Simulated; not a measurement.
## NbCu: the effect of target pressure

The system is NbCu.

```
Nb Cu
1.0
     0.00000    2.56221    2.56221
     2.56221    0.00000    2.56221
     2.56221    2.56221    0.00000
Nb Cu
1 1
Direct
  0.00000 0.00000 0.00000
  0.50000 0.50000 0.50000
```

The cell was built by a generator and needn't be a form met in nature.

Alike in all runs:

| Quantity | Value |
| --- | --- |
| Program | unnamed code |
| Task | relaxation of cell and atoms |
| Functional | PBEsol |
| Potentials or basis | built-in PAW |
| Cutoff | 420 eV (not typed: the program's choice for these potentials) |
| k mesh | 9 × 9 × 9 |
| Occupations | fermi-dirac, width 0.05 eV |
| Spin | no spin polarisation |

Each run relaxes the cell or the atoms first.

```csv
target pressure,relaxed volume (Å³/atom)
0 GPa,16.17
2 GPa,15.97
5 GPa,15.71
10 GPa,15.30
20 GPa,14.63
30 GPa,?
```

What does the run with target pressure 30 GPa give?

Relaxed volume 14.08 Å³/atom.

Worked out: In Murnaghan's law V^(-B') rises as a straight line in P. The other rows fit best with B' = 3.9, V0 = 16.17 Å³/atom and B0 = 164 GPa, which gives 14.08 Å³/atom at 30 GPa, against the run's 14.08.

Caveats: the plane-wave basis is chosen anew once the cell has moved, so the energies of steps on either side of that aren't comparable; the PAW data sets come from PBE, with cores solved anew for the run's functional, which leaves a small shift of forces and pressure; the volume moved by over 15 % (some runs).

Cost: 6 timed runs behind this (PBEsol cell relaxation; inputs of 2 atoms) took 6.8 to 7.9 s of wall time each (median 7 s), on 2 threads of Arm Neoverse N1. Launch command: `dft run input.yaml --threads 2 --pin off --max-ram 5632MiB --backend cpu --events-out ev --progress --plain --runs-dir out`. The hosts were shared, so the times are rough. The program was a development build.
